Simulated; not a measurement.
CH3BN2O, SMILES N=C1OB1N: vertical energies of changing the electron count, run with the program's Python interface.

Contents of `ch3bn2o.xyz`:
```text
8

N     0.40270    1.12410    1.80450
C     0.43930    0.08060    1.09950
O     0.78490   -1.29870    0.98820
B     0.30100   -0.63770   -0.17840
N    -0.30120   -0.71720   -1.61500
H    -0.04660    2.04830    1.36360
H    -1.29460   -0.93010   -1.52470
H    -0.19340    0.27350   -1.99350
```

The script, `ip_ch3bn2o.py`:
```python
"""Removing and adding an electron on CH3BN2O at fixed geometry."""

import dft as az

config = {
    "basis_set": "def2-SVPD",
    "functional": "PBE",
}


def total_energy(molecule, charge=0, unpaired=0):
    calc = molecule.calculation().basis(gaussian=config["basis_set"]).functional(config["functional"])
    if charge:
        calc = calc.charge(charge)
    if unpaired:
        calc = calc.spin("collinear", total=unpaired)
    return calc.run().report["free_energy_ev"]


def main() -> None:
    molecule = az.Crystal.molecule_from_extxyz("ch3bn2o.xyz")

    # delta-SCF style differences, no relaxation
    parent = total_energy(molecule, 0, 0)
    cation = total_energy(molecule, 1, 1)
    print(f"E(N)   = {parent:.5f} eV")
    print(f"E(N-1) = {cation:.5f} eV  (1 unpaired)")
    print(f"vertical ionisation energy {cation - parent:.3f} eV")
    anion = total_energy(molecule, -1, 1)
    print(f"E(N+1) = {anion:.5f} eV  (1 unpaired)")
    print(f"vertical electron affinity {parent - anion:.3f} eV" + ("" if anion < parent else " (unbound in this basis)"))
    print(f"fundamental gap IP - EA = {cation + anion - 2 * parent:.3f} eV")


if __name__ == "__main__":
    main()
```

What does it cost to change the electron count at this fixed geometry?

At this unrelaxed geometry removing an electron costs 8.64 eV and an added one is unbound in this basis (by 0.23 eV).

The run itself:

Running `python ip_ch3bn2o.py` prints:
```text
E(N)   = -6775.51340 eV
E(N-1) = -6766.87083 eV  (1 unpaired)
vertical ionisation energy 8.643 eV
E(N+1) = -6775.28647 eV  (1 unpaired)
vertical electron affinity -0.227 eV (unbound in this basis)
fundamental gap IP - EA = 8.869 eV
```

Reading the output:
- Total energies depend on the basis set; only differences at equal settings carry meaning.
- The geometry is a force-field or estimated start, not a minimum of this method, and the basis set is short of its limit. All parts are taken at fixed geometry, without zero-point energy. At an unrelaxed start these energies can be a whole eV from those at the minimum, and a small affinity can change sign.
- A negative electron affinity means that the anion is unbound here; its size hangs on the basis and tends to about zero as the basis grows, and so does its part in any gap built on it.
- Timing: 35 s on 1 thread of Arm Neoverse V1, with other jobs on the host, peak memory 0.32 GiB.
